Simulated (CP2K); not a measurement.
# GFN1-xTB run of C3H9NSi (SMILES C/C=C/[SiH2]N)

What is the energy difference between two shapes of C3H9NSi at GFN1-xTB? 

Program for the calculation: CP2K 2026.2.

1 further run of the same task is left out (set aside as unsound or not needed).

## Step 1: The structure to begin with

The species is C3H9NSi (14 atoms), meant as a singlet with charge 0. As SMILES, `C/C=C/[SiH2]N`. The shape is that of a GFN2-xTB optimisation. This is one conformer, not always the lowest.

Bond lengths: C1–C2 1.493 Å, C2–C3 1.327 Å, C3–Si4 1.887 Å, Si4–N5 1.726 Å, C1–H6 1.088 Å, C1–H7 1.091 Å, C1–H8 1.091 Å, C2–H9 1.085 Å, C3–H10 1.085 Å, Si4–H11 1.466 Å, Si4–H12 1.466 Å, N5–H13 1.007 Å, N5–H14 1.007 Å. Some angles: C1–C2–C3 125.6°, C2–C3–Si4 125.1°, C3–Si4–N5 115.8°, C1–C2–H9 114.7°, C3–C2–H9 119.7°, C2–C1–H6 111.1°, C2–C1–H7 110.2°, C2–C1–H8 110.2°, C2–C3–H10 117.4°, Si4–C3–H10 117.4°.

## Step 2: Energy and forces at GFN1-xTB

Contents of molecule.xyz:

```xyz
14

C     -0.708570     1.760410     1.569960
C     -0.267610     0.817320     0.499520
C     -0.046570    -0.481670     0.657690
Si     0.509160    -1.662240    -0.704890
N      0.682070    -0.968810    -2.276380
H     -0.836120     1.243010     2.518890
H      0.027350     2.555580     1.697870
H     -1.653520     2.229690     1.292890
H     -0.129020     1.271290    -0.475800
H     -0.196410    -0.897220     1.648650
H      1.837640    -2.187150    -0.376230
H     -0.498070    -2.714670    -0.865520
H     -0.146940    -0.657620    -2.756600
H      1.426620    -0.307910    -2.430060
```

Contents of gas.inp:

```
&GLOBAL
  PROJECT_NAME gas
  RUN_TYPE ENERGY_FORCE
  PRINT_LEVEL MEDIUM
&END

&FORCE_EVAL
  METHOD Quickstep
  &DFT
    &QS
      METHOD XTB
      EPS_DEFAULT 1.0E-10
      &XTB
        GFN_TYPE 1
        CHECK_ATOMIC_CHARGES F
      &END
    &END
    ! cluster boundary conditions
    &POISSON
      PERIODIC NONE
      POISSON_SOLVER ANALYTIC
    &END
    ! self-consistent field
    &SCF
      SCF_GUESS ATOMIC
      EPS_SCF 1.0E-07
      MAX_SCF 40
      &OT
        MINIMIZER DIIS
        PRECONDITIONER FULL_ALL
      &END
      &OUTER_SCF
        EPS_SCF 1.0E-07
        MAX_SCF 5
      &END
    &END
    ! extra output
    &PRINT
      &MOMENTS
        PERIODIC F
        REFERENCE COM
        MAX_MOMENT 1
      &END
      &MO_CUBES
        NLUMO 5
        NHOMO -1
        WRITE_CUBE F
      &END
      &HIRSHFELD OFF
      &END
    &END
  &END
  &SUBSYS
    &CELL
      ABC 13.5 15.3 15.3
      PERIODIC NONE
    &END
    &TOPOLOGY
      COORD_FILE_NAME molecule.xyz
      COORD_FILE_FORMAT XYZ
      &CENTER_COORDINATES
      &END
    &END
  &END
  ! extra output
  &PRINT
    &FORCES ON
    &END
  &END
&END
```

The run is started by

```console
$ OMP_NUM_THREADS=1 cp2k.psmp -i gas.inp -o gas.out
```

Log, cut to the lines that bear on the results:

```text
CP2K| version string:                                       CP2K version 2026.2
[...]
 GLOBAL| Method name                                                        CP2K
[...]
 GLOBAL| Run type                                                   ENERGY_FORCE
[...]
                             - Atoms:                                         14
[...]
                             - Spherical basis functions:                     43
[...]
 Number of electrons:                                                         30
[...]
     1 OT DIIS     0.15E+00    0.0     0.03676291       -16.2300952324 -1.62E+01
[...]
    12 OT DIIS     0.15E+00    0.0     0.00000004       -16.2698395270 -1.52E-12
  *** SCF run converged in    12 steps ***
[...]
 TB_DIPOLE| Moment [Debye]         -0.24339914       1.43683955      -0.33238167
 TB_DIPOLE| Derivative [a.u.]       0.00000000       0.00000000       0.00000000
[...]
 ENERGY| Total FORCE_EVAL ( QS ) energy [hartree]            -16.269839527031849
 FORCES| Atomic forces [hartree/bohr]
 FORCES|   Atom     x               y               z               |f|
 FORCES|      1 -5.14720089E-04  1.19156906E-03  1.83519058E-03   2.24782074E-03
 FORCES|      2 -1.84757746E-03  1.15827847E-02 -2.60848485E-03   1.20157662E-02
 FORCES|      3  4.24914932E-03 -1.73851641E-02 -2.88302966E-03   1.81276325E-02
 FORCES|      4  2.11462946E-03 -6.85815455E-03 -2.54555290E-03   7.61483954E-03
 FORCES|      5 -3.70907948E-03  3.72465077E-03  1.44151834E-02   1.53436569E-02
 FORCES|      6 -3.13671765E-04 -4.03281114E-04  1.50379113E-03   1.58821075E-03
 FORCES|      7  6.83872505E-04  4.61283642E-04 -3.72685322E-05   8.25743995E-04
 FORCES|      8 -7.70391342E-04  1.72253106E-04 -3.44907615E-04   8.61472701E-04
 FORCES|      9  4.84610068E-05  3.01553270E-03 -2.79044066E-03   4.10881310E-03
 FORCES|     10 -1.68949185E-03  5.14637999E-04  6.78716900E-03   7.01319457E-03
 FORCES|     11 -5.92561334E-03  5.37311675E-04 -6.02912834E-04   5.98039306E-03
 FORCES|     12  4.83820791E-03  2.93688588E-03  1.64737896E-03   5.89469354E-03
 FORCES|     13  9.02964095E-04  1.72093306E-04 -7.28820475E-03   7.34594369E-03
[...]
```

Run time: 0.36 s. Hardware: 1 thread of Arm Neoverse V2, shared host.

## Step 3: The distorted shape

Contents of molecule.xyz:

```xyz
14

C     -0.642333     1.802734     1.571677
C     -0.201288     0.830637     0.533528
C     -0.013403    -0.402346     0.632162
Si     0.520267    -1.725506    -0.740442
N      0.714623    -0.967651    -2.233596
H     -0.812063     1.282708     2.406854
H      0.036381     2.553162     1.717973
H     -1.646362     2.177930     1.227591
H     -0.246233     1.235141    -0.528970
H     -0.219687    -0.871236     1.578000
H      1.822133    -2.148818    -0.362859
H     -0.523367    -2.650727    -0.798947
H     -0.087512    -0.649706    -2.759720
H      1.337453    -0.312915    -2.484259
```

Contents of molecule.inp:

```
&FORCE_EVAL
    METHOD Quickstep
    &DFT
        CHARGE 0
        MULTIPLICITY 1
        &QS
            METHOD XTB
            EPS_DEFAULT 1.0E-10
            &XTB
                GFN_TYPE 1
                CHECK_ATOMIC_CHARGES F
            &END XTB
        &END QS
        &POISSON
            PERIODIC NONE
            POISSON_SOLVER ANALYTIC
        &END POISSON
        # SCF settings
        &SCF
            SCF_GUESS ATOMIC
            EPS_SCF 1.0E-07
            MAX_SCF 40
            &OT ON
                MINIMIZER DIIS
                PRECONDITIONER FULL_ALL
            &END OT
            &OUTER_SCF
                EPS_SCF 1.0E-07
                MAX_SCF 5
            &END OUTER_SCF
        &END SCF
        &PRINT
            &MOMENTS
                PERIODIC F
                REFERENCE COM
                MAX_MOMENT 1
            &END MOMENTS
            &MO_CUBES
                NLUMO 5
                NHOMO -1
                WRITE_CUBE F
            &END MO_CUBES
            &HIRSHFELD OFF
            &END HIRSHFELD
        &END PRINT
    &END DFT
    &SUBSYS
        &CELL
            ABC [angstrom] 13.5 15.2 15.2
            PERIODIC NONE
        &END CELL
        &TOPOLOGY
            COORD_FILE_NAME molecule.xyz
            COORD_FILE_FORMAT XYZ
            &CENTER_COORDINATES
            &END CENTER_COORDINATES
        &END TOPOLOGY
    &END SUBSYS
    &PRINT
        &FORCES ON
        &END FORCES
    &END PRINT
&END FORCE_EVAL

&GLOBAL
    PROJECT molecule
    RUN_TYPE ENERGY_FORCE
    PRINT_LEVEL MEDIUM
&END GLOBAL
```

The run is started by

```console
$ OMP_NUM_THREADS=1 cp2k.psmp molecule.inp > molecule.out
```

Log, cut to the lines that bear on the results:

```text
CP2K| version string:                                       CP2K version 2026.2
[...]
 GLOBAL| Method name                                                        CP2K
[...]
 GLOBAL| Run type                                                   ENERGY_FORCE
[...]
                             - Atoms:                                         14
[...]
                             - Spherical basis functions:                     43
[...]
 Number of electrons:                                                         30
[...]
     1 OT DIIS     0.15E+00    0.0     0.03571963       -16.1954739983 -1.62E+01
[...]
    11 OT DIIS     0.15E+00    0.0     0.00000006       -16.2319909170 -3.78E-12
  *** SCF run converged in    11 steps ***
[...]
 TB_DIPOLE| Moment [Debye]         -0.13955638       0.76347058      -0.91170642
 TB_DIPOLE| Derivative [a.u.]       0.00000000       0.00000000       0.00000000
[...]
 ENERGY| Total FORCE_EVAL ( QS ) energy [hartree]            -16.231990916978997
 FORCES| Atomic forces [hartree/bohr]
 FORCES|   Atom     x               y               z               |f|
 FORCES|      1 -4.58406085E-02 -2.27387324E-03 -6.74034093E-02   8.15460083E-02
 FORCES|      2 -2.31919577E-02  1.17949444E-01 -5.95885173E-02   1.34166798E-01
 FORCES|      3  1.91569498E-02 -1.39101684E-01 -3.86202545E-03   1.40467727E-01
 FORCES|      4  2.52296459E-04  3.38286429E-02  2.70866610E-02   4.33373734E-02
 FORCES|      5 -5.63761947E-02 -3.00251656E-02  6.16765856E-04   6.38761794E-02
 FORCES|      6 -1.05946566E-02 -3.65888607E-02  7.14130796E-02   8.09371325E-02
 FORCES|      7  3.08138166E-02  4.01691719E-02  4.52463727E-03   5.08283976E-02
 FORCES|      8  1.85738735E-02  2.84948650E-03  5.79359413E-03   1.96640302E-02
 FORCES|      9  1.09085697E-02  3.37017849E-03  2.15723230E-02   2.44073783E-02
 FORCES|     10  4.97866317E-03 -3.34574496E-03  1.91587402E-02   2.00758169E-02
 FORCES|     11  7.30712973E-03 -8.07038093E-03  2.90450464E-03   1.12677123E-02
 FORCES|     12 -1.10381705E-02 -1.57420770E-02 -2.77053361E-03   1.94249853E-02
 FORCES|     13 -8.42592860E-03 -9.29121467E-03 -2.63590090E-03   1.28168216E-02
[...]
```

Wall time 0.34 s (1 thread of Arm Neoverse V2, shared host).

## Step 4: What came out

At GFN1-xTB:

| quantity | value |
| --- | --- |
| first shape: total energy | -16.26984 Eh |
| first shape: dipole moment (from atomic charges alone) | 1.49 D |
| first shape: HOMO energy | -11.20 eV |
| first shape: dispersion energy | -12.54 kJ/mol |
| first shape: largest force on an atom | 0.932 eV/Å |
| distorted shape: total energy | -16.23199 Eh |
| distorted shape: dipole moment (from atomic charges alone) | 1.20 D |
| distorted shape: HOMO energy | -10.95 eV |
| distorted shape: dispersion energy | -12.59 kJ/mol |
| distorted shape: largest force on an atom | 7.223 eV/Å |
| energy change with the atoms displaced | 1.030 eV |

What this shows: With the atoms displaced the energy rises by 1.03 eV (24 kcal/mol). The first shape isn't relaxed at this level, so the change isn't measured from a minimum. The largest force (first shape) is 0.93 eV/Å: the shape isn't a stationary point for this species at this level. The dipole (first shape) comes from point charges on the atoms alone, without atomic dipoles, so it is partial. The dipole (distorted shape) comes from point charges on the atoms alone, without atomic dipoles, so it is partial.
